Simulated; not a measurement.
# F2H4Si2: molecular dynamics, part 2 of 2

The plan is to follow the molecule's vibrations and see whether its bonds hold. The start is relaxed first. Runs: 250 steps of 0.5 fs under a Nosé-Hoover thermostat at 200 K; 250 steps of 0.5 fs under a Nosé-Hoover thermostat at 1000 K. SMILES of the start: F[SiH](F)[SiH3].

RKS PBE-D4/STO-3G.

## Step 11: More of the same log: dynamics from the start

The log, continued, shortened:

```text
md step   163: t =    81.50 fs  T =  1194.9 K  F+E_penalty+E_count = -20978.70519225 eV  E_kin = 0.926707 eV  conserved = -20978.52649741 eV  (23 SCF iters, 3 dispersion substeps)
[...]
md step   181: t =    90.50 fs  T =  1063.1 K  F+E_penalty+E_count = -20978.68246668 eV  E_kin = 0.824502 eV  conserved = -20978.52872100 eV  (23 SCF iters, 3 dispersion substeps)
[...]
md step   199: t =    99.50 fs  T =   741.3 K  F+E_penalty+E_count = -20978.59511407 eV  E_kin = 0.574914 eV  conserved = -20978.52822820 eV  (23 SCF iters, 3 dispersion substeps)
[...]
md step   217: t =   108.50 fs  T =   828.8 K  F+E_penalty+E_count = -20978.82600265 eV  E_kin = 0.642759 eV  conserved = -20978.52822097 eV  (23 SCF iters, 3 dispersion substeps)
[...]
Total energy: -20979.01210636 eV, -770.9644748236 hartree
Atom 0 at    -0.035263     0.028556     0.059365 Å, force    -0.296519     0.903845    -1.394280 eV/Å
Atom 1 at     0.144275     0.056691     1.505872 Å, force     0.150976    -0.371282     0.360100 eV/Å
Atom 2 at     1.417499     0.318596    -0.719775 Å, force    -0.280101    -0.221876     0.360934 eV/Å
Atom 3 at    -0.882956     1.448976    -0.264896 Å, force     0.200815    -0.722453     0.058987 eV/Å
Atom 4 at    -1.076962    -1.882406    -0.781455 Å, force    -0.498201    -1.652627     2.071770 eV/Å
Atom 5 at    -0.185259    -3.035568    -1.055919 Å, force    -0.005723     0.800463    -0.304826 eV/Å
Atom 6 at    -1.801096    -2.518013     0.411020 Å, force     0.467242     0.950136    -1.146103 eV/Å
Atom 7 at    -2.082483    -1.819370    -1.842038 Å, force     0.261511     0.313795    -0.006582 eV/Å
Dipole moment:     0.007883    -0.044045     0.036690 e Å
```

It took 5.3 min on 1 thread of Arm Neoverse V1, shared host; peak memory 0.085 GiB.

## Step 12: The trajectory

One step in 18; energies are changes from step 0:

```csv
time (fs),T (K),potential energy change (meV/atom),conserved energy change (meV/atom)
0.0,1000,0.0,0.00
9.0,189,81.4,0.42
18.0,887,30.1,0.04
27.0,797,66.0,0.19
36.0,664,100.7,0.60
45.0,1163,61.9,0.09
54.0,906,97.4,0.55
63.0,1192,78.3,0.60
72.0,945,99.8,0.29
81.0,1227,72.3,0.61
90.0,959,89.0,0.49
99.0,834,81.1,0.36
108.0,796,64.6,0.52
117.0,709,53.8,0.24
125.0,769,36.9,0.19
```

time (fs), T (K) and a bar:
```
      0.0       1000 #################
      5.5        627 ########
     11.0        329 
     16.5        679 #########
     21.5        501 ####
     27.0        797 ############
     32.5       1160 ######################
     38.0        905 ###############
     43.5        933 ################
     49.0        729 ##########
     54.5        829 #############
     60.0       1346 ##########################
     65.0       1484 ##############################
     70.5        953 ################
     76.0        793 ############
     81.5       1195 ######################
     87.0        859 ##############
     92.5       1226 #######################
     98.0        995 #################
    103.5        820 #############
    108.5        829 #############
    114.0        528 #####
    119.5        725 ##########
    125.0        769 ###########
```

Maxima of the velocity power spectrum (cm⁻¹, relative height; resolution about 530 cm⁻¹): 930 (85), 2470 (52).

## Step 13: Frames from the trajectory

Extended XYZ, with forces in eV/Å:

```xyz
8
time_fs=15.5 T=592 dE=0.4127
Si    0.026   -0.017    0.056   -0.077    0.192   -0.386
H     0.336   -0.043    1.480    0.384   -0.339    0.348
F     1.293    0.389   -0.902    0.898    0.059   -0.125
F    -0.902    1.337   -0.090   -0.566    0.295   -0.077
Si   -1.046   -1.836   -0.767    1.465    0.152    1.817
H    -1.940   -2.067    0.290   -1.024   -0.670    0.919
H    -1.804   -1.378   -1.796   -1.588    0.772   -2.371
H    -0.405   -3.061   -1.130    0.509   -0.461   -0.124
8
time_fs=31.0 T=1157 dE=0.3398
Si    0.042   -0.025    0.108    0.265    0.440   -2.222
H     0.679   -0.421    1.351   -0.127    0.459    0.840
F     1.322    0.405   -0.903   -0.398   -0.297    0.490
F    -0.927    1.333   -0.169    0.368   -0.495    0.958
Si   -1.080   -1.814   -0.747    0.852   -0.367   -0.309
H    -1.851   -2.586    0.174   -0.260   -0.342    0.666
H    -2.004   -1.398   -1.737   -0.657    0.424   -0.692
H    -0.188   -2.744   -1.451   -0.043    0.177    0.271
8
time_fs=47.0 T=903 dE=0.7186
Si    0.073   -0.004    0.073   -1.684    0.307    0.737
H     0.409    0.168    1.509    0.297   -0.600   -0.110
F     1.352    0.391   -0.864    0.852   -0.188   -0.375
F    -0.928    1.282   -0.165   -0.402    0.688   -0.177
Si   -1.131   -1.817   -0.745    0.042   -0.477   -0.526
H    -1.422   -2.990    0.213    0.083    1.412   -1.097
H    -2.360   -1.366   -1.651    1.897   -0.846    1.512
H     0.012   -2.256   -1.606   -1.085   -0.296    0.036
8
time_fs=62.5 T=1138 dE=0.6677
Si    0.023    0.027    0.053    1.618   -0.605   -0.359
H     0.451   -0.125    1.496   -0.372    0.140   -0.686
F     1.437    0.348   -0.837   -1.067   -0.107    0.661
F    -0.975    1.311   -0.162   -0.158    0.595    0.107
Si   -1.077   -1.818   -0.754   -3.454   -2.041   -0.343
H    -1.207   -2.957    0.317    0.573    1.443   -1.502
H    -2.643   -1.495   -0.958    2.671   -0.173    0.419
H    -0.781   -2.439   -2.140    0.188    0.749    1.703
8
time_fs=78.0 T=1290 dE=0.5309
Si    0.028    0.017   -0.023   -1.656    0.350    0.777
H     0.337   -0.348    1.416   -0.201    0.696   -0.611
F     1.452    0.301   -0.758    0.795    0.588   -0.471
F    -1.031    1.394   -0.156    1.599   -1.544    0.247
Si   -1.073   -1.839   -0.748    0.319   -0.100    0.082
H    -0.568   -2.942    0.164   -0.737    0.706   -1.001
H    -2.393   -1.337   -0.320   -0.007   -0.910   -0.331
H    -1.038   -2.205   -2.217   -0.112    0.214    1.308
8
time_fs=94.0 T=982 dE=0.6324
Si   -0.046    0.045   -0.084    2.296   -0.841    2.091
H     0.179    0.103    1.393    0.219   -0.733   -0.254
F     1.500    0.303   -0.712   -1.029   -0.111   -0.126
F    -0.949    1.357   -0.145   -1.423    2.196   -1.135
Si   -1.083   -1.842   -0.712    1.478    1.021   -1.913
H    -0.345   -2.984   -0.423    1.393   -1.338    0.236
H    -2.269   -2.183   -0.167   -2.973   -0.161    1.537
H    -1.322   -1.822   -2.131    0.039   -0.033   -0.435
8
time_fs=109.5 T=928 dE=0.3818
Si   -0.014    0.035   -0.017   -1.297    0.047    0.060
H     0.330   -0.279    1.377   -0.163    0.506    0.337
F     1.468    0.307   -0.700   -0.035    0.165   -0.396
F    -0.952    1.458   -0.222    1.039   -1.275    0.316
Si   -1.104   -1.898   -0.732    1.461    2.267    0.302
H    -0.005   -2.776   -0.897    0.425   -1.180    0.131
H    -2.166   -2.295    0.112   -0.638   -0.590    0.707
H    -1.583   -1.639   -2.018   -0.793    0.059   -1.458
8
time_fs=125.0 T=769 dE=0.2952
Si   -0.035    0.029    0.059   -0.296    0.904   -1.394
H     0.144    0.057    1.506    0.151   -0.371    0.360
F     1.417    0.319   -0.720   -0.280   -0.222    0.361
F    -0.883    1.449   -0.265    0.201   -0.723    0.059
Si   -1.077   -1.882   -0.781   -0.498   -1.653    2.072
H    -0.185   -3.036   -1.056   -0.006    0.800   -0.305
H    -1.801   -2.518    0.411    0.467    0.950   -1.146
H    -2.083   -1.819   -1.842    0.262    0.314   -0.007
```

Reading of run 2. Against a set 1000 K the second half averages 935 K with a spread of 242 K. The conserved energy strays from its start by at most 0.87 meV/atom, 1.0 % of the mean kinetic energy, so a step of 0.5 fs is short enough over this time. The bonding pattern survives the run.

## Step 14: What came out

The summary covers parts 1 to 2.

```
                                     quantity                                    value
                      relaxation of the start                 18 moves, 0.276 eV lower
                                run 1: length                      250 steps of 0.5 fs
      run 1: temperature, first and last step                            200 and 251 K
              run 1: temperature, second half            mean 198 K, from 127 to 319 K
         run 1: potential energy, second half  +15 meV/atom from this run's first step
run 1: largest change of the conserved energy                            0.18 meV/atom
                run 1: bonds formed or broken                                        0
                                run 2: length                      250 steps of 0.5 fs
      run 2: temperature, first and last step                           1000 and 769 K
              run 2: temperature, second half           mean 935 K, from 504 to 1484 K
         run 2: potential energy, second half  +74 meV/atom from this run's first step
run 2: largest change of the conserved energy                            0.87 meV/atom
                run 2: bonds formed or broken                                        0
```

What this shows: Mean temperatures of the second halves: 198 K, 935 K. No bond formed or broke in any run. A run of 125 fs with 8 atoms shows the motion but fixes no equilibrium value. The nuclei move classically, without zero-point motion, which matters most for hydrogen. The basis is very small, so the numbers are rough.
